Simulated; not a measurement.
# A Ge vacancy in chalcopyrite CdGeP2, 63 atoms, charge −4, part 2 of 2

PAW. Earlier steps stand in the parts before.

### 4 The band

File in.yaml:

```yaml
crystal:
  lattice:
    - [11.426898, -0.000724, -0.000256]
    - [-0.000724, 11.426898, -0.000256]
    - [-0.000241, -0.000241, 10.837873]
  atoms:
    - { symbol: Cd, position: [0.000528, 0.000350, 0.001445] }
    - { symbol: Cd, position: [0.000692, 0.500685, 0.992238] }
    - { symbol: Cd, position: [0.501485, 0.998027, 0.009198] }
    - { symbol: Cd, position: [0.499768, 0.499396, 0.001165] }
    - { symbol: Cd, position: [0.000923, 0.251456, 0.254563] }
    - { symbol: Cd, position: [0.001805, 0.750395, 0.252353] }
    - { symbol: Cd, position: [0.511394, 0.266864, 0.266035] }
    - { symbol: Cd, position: [0.491704, 0.735598, 0.262885] }
    - { symbol: Cd, position: [0.251546, 0.000820, 0.749593] }
    - { symbol: Cd, position: [0.263713, 0.490208, 0.740031] }
    - { symbol: Cd, position: [0.748810, 0.997262, 0.748966] }
    - { symbol: Cd, position: [0.733242, 0.507819, 0.736403] }
    - { symbol: Cd, position: [0.260837, 0.263691, 0.513769] }
    - { symbol: Cd, position: [0.257493, 0.741718, 0.491923] }
    - { symbol: Cd, position: [0.738714, 0.259719, 0.490566] }
    - { symbol: Cd, position: [0.737370, 0.736755, 0.510169] }
    - { symbol: Ge, position: [0.000100, 0.000394, 0.500566] }
    - { symbol: Ge, position: [0.000017, 0.500097, 0.499089] }
    - { symbol: Ge, position: [0.500355, 0.000272, 0.499713] }
    - { symbol: Ge, position: [0.253746, 0.002479, 0.252636] }
    - { symbol: Ge, position: [0.254351, 0.514473, 0.257433] }
    - { symbol: Ge, position: [0.748512, 0.999958, 0.250959] }
    - { symbol: Ge, position: [0.750483, 0.491115, 0.252394] }
    - { symbol: Ge, position: [0.253108, 0.251758, 0.003361] }
    - { symbol: Ge, position: [0.250553, 0.749126, 0.997355] }
    - { symbol: Ge, position: [0.750232, 0.250985, 0.997850] }
    - { symbol: Ge, position: [0.748441, 0.749005, 0.998667] }
    - { symbol: Ge, position: [0.999961, 0.252178, 0.747608] }
    - { symbol: Ge, position: [0.999259, 0.748037, 0.746686] }
    - { symbol: Ge, position: [0.489866, 0.250692, 0.746813] }
    - { symbol: Ge, position: [0.509390, 0.742202, 0.739258] }
    - { symbol: P, position: [0.140375, 0.125365, 0.127134] }
    - { symbol: P, position: [0.136703, 0.625510, 0.120390] }
    - { symbol: P, position: [0.639257, 0.129584, 0.129456] }
    - { symbol: P, position: [0.642492, 0.623108, 0.127406] }
    - { symbol: P, position: [0.111608, 0.127341, 0.622232] }
    - { symbol: P, position: [0.112649, 0.621982, 0.625434] }
    - { symbol: P, position: [0.609168, 0.124965, 0.625613] }
    - { symbol: P, position: [0.581278, 0.604928, 0.600027] }
    - { symbol: P, position: [0.358842, 0.377197, 0.131677] }
    - { symbol: P, position: [0.359857, 0.870090, 0.129222] }
    - { symbol: P, position: [0.865102, 0.373386, 0.119790] }
    - { symbol: P, position: [0.859183, 0.874007, 0.124975] }
    - { symbol: P, position: [0.376636, 0.115904, 0.376793] }
    - { symbol: P, position: [0.386074, 0.588463, 0.395485] }
    - { symbol: P, position: [0.871830, 0.110786, 0.377558] }
    - { symbol: P, position: [0.874279, 0.610089, 0.373758] }
    - { symbol: P, position: [0.127930, 0.391888, 0.375557] }
    - { symbol: P, position: [0.127452, 0.891121, 0.376830] }
    - { symbol: P, position: [0.618899, 0.418907, 0.391786] }
    - { symbol: P, position: [0.623388, 0.886606, 0.374424] }
    - { symbol: P, position: [0.128602, 0.359297, 0.871558] }
    - { symbol: P, position: [0.122951, 0.859714, 0.872311] }
    - { symbol: P, position: [0.622472, 0.356844, 0.871214] }
    - { symbol: P, position: [0.621407, 0.859618, 0.875839] }
    - { symbol: P, position: [0.417266, 0.387005, 0.613565] }
    - { symbol: P, position: [0.390340, 0.873950, 0.624816] }
    - { symbol: P, position: [0.885945, 0.375910, 0.624085] }
    - { symbol: P, position: [0.886868, 0.870384, 0.619695] }
    - { symbol: P, position: [0.375223, 0.135276, 0.882044] }
    - { symbol: P, position: [0.376198, 0.640610, 0.871189] }
    - { symbol: P, position: [0.875261, 0.138796, 0.872784] }
    - { symbol: P, position: [0.869741, 0.637423, 0.868520] }
  symmetry: { detect: false }
kpoints:
  mp_grid: { grid: [1, 1, 1], shift: [0.25, 0.25, 0.25] }
hamiltonian:
  xc: pbesol
total_charge: -4
scf:
  occupations: { method: fermi_dirac, width: 0.01 }
neb:
  images: 5
  f_tol: 0.06
  max_iterations: 90
  relax_end_points: true
  final_atoms:
    - { symbol: Cd, position: [0.000528, 0.000350, 0.001445] }
    - { symbol: Cd, position: [0.000692, 0.500685, 0.992238] }
    - { symbol: Cd, position: [0.501485, 0.998027, 0.009198] }
    - { symbol: Cd, position: [0.499768, 0.499396, 0.001165] }
    - { symbol: Cd, position: [0.000923, 0.251456, 0.254563] }
    - { symbol: Cd, position: [0.001805, 0.750395, 0.252353] }
    - { symbol: Cd, position: [0.511394, 0.266864, 0.266035] }
    - { symbol: Cd, position: [0.491704, 0.735598, 0.262885] }
    - { symbol: Cd, position: [0.251546, 0.000820, 0.749593] }
    - { symbol: Cd, position: [0.263713, 0.490208, 0.740031] }
    - { symbol: Cd, position: [0.748810, 0.997262, 0.748966] }
    - { symbol: Cd, position: [0.733242, 0.507819, 0.736403] }
    - { symbol: Cd, position: [0.260837, 0.263691, 0.513769] }
    - { symbol: Cd, position: [0.257493, 0.741718, 0.491923] }
    - { symbol: Cd, position: [0.738714, 0.259719, 0.490566] }
    - { symbol: Cd, position: [0.737370, 0.736755, 0.510169] }
    - { symbol: Ge, position: [0.000100, 0.000394, 0.500566] }
    - { symbol: Ge, position: [0.000017, 0.500097, 0.499089] }
    - { symbol: Ge, position: [0.500355, 0.000272, 0.499713] }
    - { symbol: Ge, position: [0.253746, 0.002479, 0.252636] }
    - { symbol: Ge, position: [0.254351, 0.514473, 0.257433] }
    - { symbol: Ge, position: [0.748512, 0.999958, 0.250959] }
    - { symbol: Ge, position: [0.750483, 0.491115, 0.252394] }
    - { symbol: Ge, position: [0.253108, 0.251758, 0.003361] }
    - { symbol: Ge, position: [0.250553, 0.749126, 0.997355] }
    - { symbol: Ge, position: [0.750232, 0.250985, 0.997850] }
    - { symbol: Ge, position: [0.748441, 0.749005, 0.998667] }
    - { symbol: Ge, position: [0.999961, 0.252178, 0.747608] }
    - { symbol: Ge, position: [0.999259, 0.748037, 0.746686] }
    - { symbol: Ge, position: [0.489866, 0.250692, 0.746813] }
    - { symbol: Ge, position: [0.500000, 0.500000, 0.499990] }
    - { symbol: P, position: [0.140375, 0.125365, 0.127134] }
    - { symbol: P, position: [0.136703, 0.625510, 0.120390] }
    - { symbol: P, position: [0.639257, 0.129584, 0.129456] }
    - { symbol: P, position: [0.642492, 0.623108, 0.127406] }
    - { symbol: P, position: [0.111608, 0.127341, 0.622232] }
    - { symbol: P, position: [0.112649, 0.621982, 0.625434] }
    - { symbol: P, position: [0.609168, 0.124965, 0.625613] }
    - { symbol: P, position: [0.581278, 0.604928, 0.600027] }
    - { symbol: P, position: [0.358842, 0.377197, 0.131677] }
    - { symbol: P, position: [0.359857, 0.870090, 0.129222] }
    - { symbol: P, position: [0.865102, 0.373386, 0.119790] }
    - { symbol: P, position: [0.859183, 0.874007, 0.124975] }
    - { symbol: P, position: [0.376636, 0.115904, 0.376793] }
    - { symbol: P, position: [0.386074, 0.588463, 0.395485] }
    - { symbol: P, position: [0.871830, 0.110786, 0.377558] }
    - { symbol: P, position: [0.874279, 0.610089, 0.373758] }
    - { symbol: P, position: [0.127930, 0.391888, 0.375557] }
    - { symbol: P, position: [0.127452, 0.891121, 0.376830] }
    - { symbol: P, position: [0.618899, 0.418907, 0.391786] }
    - { symbol: P, position: [0.623388, 0.886606, 0.374424] }
    - { symbol: P, position: [0.128602, 0.359297, 0.871558] }
    - { symbol: P, position: [0.122951, 0.859714, 0.872311] }
    - { symbol: P, position: [0.622472, 0.356844, 0.871214] }
    - { symbol: P, position: [0.621407, 0.859618, 0.875839] }
    - { symbol: P, position: [0.417266, 0.387005, 0.613565] }
    - { symbol: P, position: [0.390340, 0.873950, 0.624816] }
    - { symbol: P, position: [0.885945, 0.375910, 0.624085] }
    - { symbol: P, position: [0.886868, 0.870384, 0.619695] }
    - { symbol: P, position: [0.375223, 0.135276, 0.882044] }
    - { symbol: P, position: [0.376198, 0.640610, 0.871189] }
    - { symbol: P, position: [0.875261, 0.138796, 0.872784] }
    - { symbol: P, position: [0.869741, 0.637423, 0.868520] }
```

Command:

```sh
$ dft run in.yaml --threads 8 --pin off --max-ram 118750MiB --runs-dir r --events-out ev --progress --plain --backend cuda --devices 0, --max-vram 170GiB
```

The log of this run was not kept. Its report gave:

```tsv
item	value
plane waves	27593
k points	1
bands	417
electrons	694
SCF iterations of the last step	7
free energy (eV)	-218397.3904
E at zero smearing (eV)	-218397.3904
Fermi energy (eV)	8.454
largest force (eV/Å)	0.027 on atom 39
```

Wall time 83 s (1 × NVIDIA GB200 with 8 threads of Arm Neoverse-V2, shared host); peak host memory 3.1 GiB.

Images of the final band:

```tsv
image	path (Å)	energy (eV)	Ge31: x	y	z (Å)
0	0.00	0.000	5.818	8.483	8.014
1	1.27	0.729	5.652	8.000	7.533
2	2.54	1.695	5.030	7.327	6.792
3	3.81	1.148	4.985	6.566	6.359
4	5.11	2.093	5.068	6.258	6.126
5	6.03	0.787	5.500	5.925	5.693
6	6.94	-0.001	5.879	5.751	5.492
```

At the highest image the nearest atoms to Ge31 are P39 at 2.17 Å, P56 at 2.30 Å, P45 at 2.34 Å, Cd10 at 3.16 Å, P50 at 3.31 Å.

The barrier read from these images is 2.09 eV, at the single k point (¼, ¼, ¼) in a cell of 63 atoms.

### 5 Single point with HSE06

File in.yaml:

```yaml
crystal:
  lattice:
    - [11.426898, -0.000724, -0.000256]
    - [-0.000724, 11.426898, -0.000256]
    - [-0.000241, -0.000241, 10.837873]
  atoms:
    - { symbol: Cd, position: [0.998862, 0.000537, 0.999884] }
    - { symbol: Cd, position: [0.001831, 0.505308, 0.998046] }
    - { symbol: Cd, position: [0.509348, 0.981511, 0.988626] }
    - { symbol: Cd, position: [0.488617, 0.516549, 0.999081] }
    - { symbol: Cd, position: [0.001340, 0.249476, 0.250933] }
    - { symbol: Cd, position: [0.001401, 0.751930, 0.258560] }
    - { symbol: Cd, position: [0.516907, 0.259402, 0.251178] }
    - { symbol: Cd, position: [0.506058, 0.747171, 0.253796] }
    - { symbol: Cd, position: [0.263510, 0.986894, 0.742817] }
    - { symbol: Cd, position: [0.254181, 0.507595, 0.772933] }
    - { symbol: Cd, position: [0.733630, 0.990440, 0.762671] }
    - { symbol: Cd, position: [0.747898, 0.499469, 0.755647] }
    - { symbol: Cd, position: [0.246125, 0.246153, 0.498209] }
    - { symbol: Cd, position: [0.256367, 0.772388, 0.517205] }
    - { symbol: Cd, position: [0.745623, 0.259784, 0.492739] }
    - { symbol: Cd, position: [0.744911, 0.756002, 0.498366] }
    - { symbol: Ge, position: [0.997975, 0.001766, 0.501714] }
    - { symbol: Ge, position: [0.000749, 0.506008, 0.505613] }
    - { symbol: Ge, position: [0.491149, 0.004755, 0.504254] }
    - { symbol: Ge, position: [0.254904, 0.001493, 0.248884] }
    - { symbol: Ge, position: [0.248315, 0.502351, 0.255997] }
    - { symbol: Ge, position: [0.751774, 0.001651, 0.247416] }
    - { symbol: Ge, position: [0.752906, 0.492020, 0.247404] }
    - { symbol: Ge, position: [0.255615, 0.251051, 0.002268] }
    - { symbol: Ge, position: [0.253458, 0.740193, 0.997074] }
    - { symbol: Ge, position: [0.750969, 0.249299, 0.997756] }
    - { symbol: Ge, position: [0.741672, 0.761177, 0.992491] }
    - { symbol: Ge, position: [0.002474, 0.249150, 0.750809] }
    - { symbol: Ge, position: [0.999752, 0.751828, 0.750783] }
    - { symbol: Ge, position: [0.501642, 0.250063, 0.753598] }
    - { symbol: Ge, position: [0.443599, 0.547678, 0.565268] }
    - { symbol: P, position: [0.141945, 0.124959, 0.124422] }
    - { symbol: P, position: [0.137014, 0.626021, 0.130886] }
    - { symbol: P, position: [0.638935, 0.120991, 0.118193] }
    - { symbol: P, position: [0.646173, 0.624628, 0.124450] }
    - { symbol: P, position: [0.112549, 0.119156, 0.629837] }
    - { symbol: P, position: [0.115400, 0.628149, 0.629797] }
    - { symbol: P, position: [0.611624, 0.128894, 0.623568] }
    - { symbol: P, position: [0.628819, 0.587343, 0.583945] }
    - { symbol: P, position: [0.361861, 0.377690, 0.130044] }
    - { symbol: P, position: [0.360376, 0.869878, 0.124847] }
    - { symbol: P, position: [0.866390, 0.373050, 0.117742] }
    - { symbol: P, position: [0.861888, 0.872560, 0.126881] }
    - { symbol: P, position: [0.379019, 0.119107, 0.367315] }
    - { symbol: P, position: [0.365102, 0.620774, 0.381572] }
    - { symbol: P, position: [0.872772, 0.112677, 0.377148] }
    - { symbol: P, position: [0.874026, 0.609490, 0.375274] }
    - { symbol: P, position: [0.121925, 0.391351, 0.379633] }
    - { symbol: P, position: [0.126424, 0.895028, 0.377737] }
    - { symbol: P, position: [0.625966, 0.406929, 0.379709] }
    - { symbol: P, position: [0.621984, 0.898918, 0.375293] }
    - { symbol: P, position: [0.124648, 0.358349, 0.879468] }
    - { symbol: P, position: [0.126300, 0.859370, 0.876840] }
    - { symbol: P, position: [0.619509, 0.363967, 0.883065] }
    - { symbol: P, position: [0.606414, 0.830880, 0.851376] }
    - { symbol: P, position: [0.378439, 0.368314, 0.634029] }
    - { symbol: P, position: [0.420682, 0.866987, 0.639266] }
    - { symbol: P, position: [0.891746, 0.374585, 0.627276] }
    - { symbol: P, position: [0.886386, 0.877264, 0.627774] }
    - { symbol: P, position: [0.378055, 0.135546, 0.877879] }
    - { symbol: P, position: [0.386736, 0.663496, 0.862334] }
    - { symbol: P, position: [0.871428, 0.136815, 0.869342] }
    - { symbol: P, position: [0.873317, 0.643861, 0.876381] }
  symmetry: { detect: false }
kpoints:
  mp_grid: { grid: [1, 1, 1], shift: [0.25, 0.25, 0.25] }
hamiltonian:
  xc: hse06
total_charge: -4
scf:
  occupations: { method: fermi_dirac, width: 0.01 }
output:
  forces: true
  eigenvalues: true
  populations: true
  charged_corrections: { epsilon: 13 }
  eigenstates: { kpoints: [[0.25, 0.25, 0.25]], e_range: [-6.0, 6.0], localisation: true }
```

Command:

```sh
$ dft run in.yaml --threads 8 --pin off --max-ram 118750MiB --runs-dir r --events-out ev --progress --plain --backend cuda --devices 0, --max-vram 170GiB
```

The log of this run was not kept. Its report gave:

```tsv
item	value
plane waves	27593
k points	1
bands	417
electrons	694
SCF iterations	34
outer exchange loops	3
free energy (eV)	-220735.4842
E at zero smearing (eV)	-220735.4842
Fermi energy (eV)	8.554
largest force (eV/Å)	0.463 on atom 31
monopole term (eV)	2.237
```

It took 30 s on 1 × NVIDIA GB200 with 8 threads of Arm Neoverse-V2, shared host; peak host memory 4.6 GiB.

At the single k point (¼, ¼, ¼) the filled levels end at 8.159 eV and the empty ones begin at 8.948 eV, a spacing of 0.79 eV. This point lies off Γ, so the spacing can exceed the gap by much.

Frontier states and how far they spread:

```tsv
level (eV)	spin	filling	atoms sharing it	main element	its share	largest atom
-0.49	both	2.00	14.5	P	0.72	P61 (0.17)
0.00	both	2.00	9.7	P	0.67	P50 (0.22)
0.79	both	0.00	11.4	P	0.58	P39 (0.21)
```

### 6 Results

This closing draws on all 2 parts.

| level | time | top filled to lowest empty (eV) |
| --- | --- | --- |
| PBEsol, relaxation | 4.6 s (GPU) | 1.12 |
| HSE06 | 28 s (GPU) | 1.86 |
| HSE06, at the band's top | 30 s (GPU) | 0.79 |

```
                   quantity                             value
                 relaxation  5 recorded steps, 2.09 eV gained
              largest shift                      0.51 Å (P39)
barrier forwards, backwards                     2.09, 2.09 eV
                       jump                      Ge by 3.72 Å
            band iterations                                28
    top less start by HSE06                           2.37 eV
```

**What this shows.** Relaxation gains 2.09 eV, with shifts up to 0.51 Å (P39). The PBEsol barrier is 2.09 eV forwards and 2.09 eV back, about 81 times kT at 300 K, without charge corrections. The cell's size and k points aren't converged for it. The top is a first-order saddle. On the same two geometries HSE06 gives 2.37 eV. At the same k points, PBEsol gives a spacing 0.74 eV smaller than the 1.86 eV of HSE06. In a defect cell this spacing can involve defect levels, so it need not be the gap. No spin–orbit coupling is included; with elements this heavy it would shift the edges.
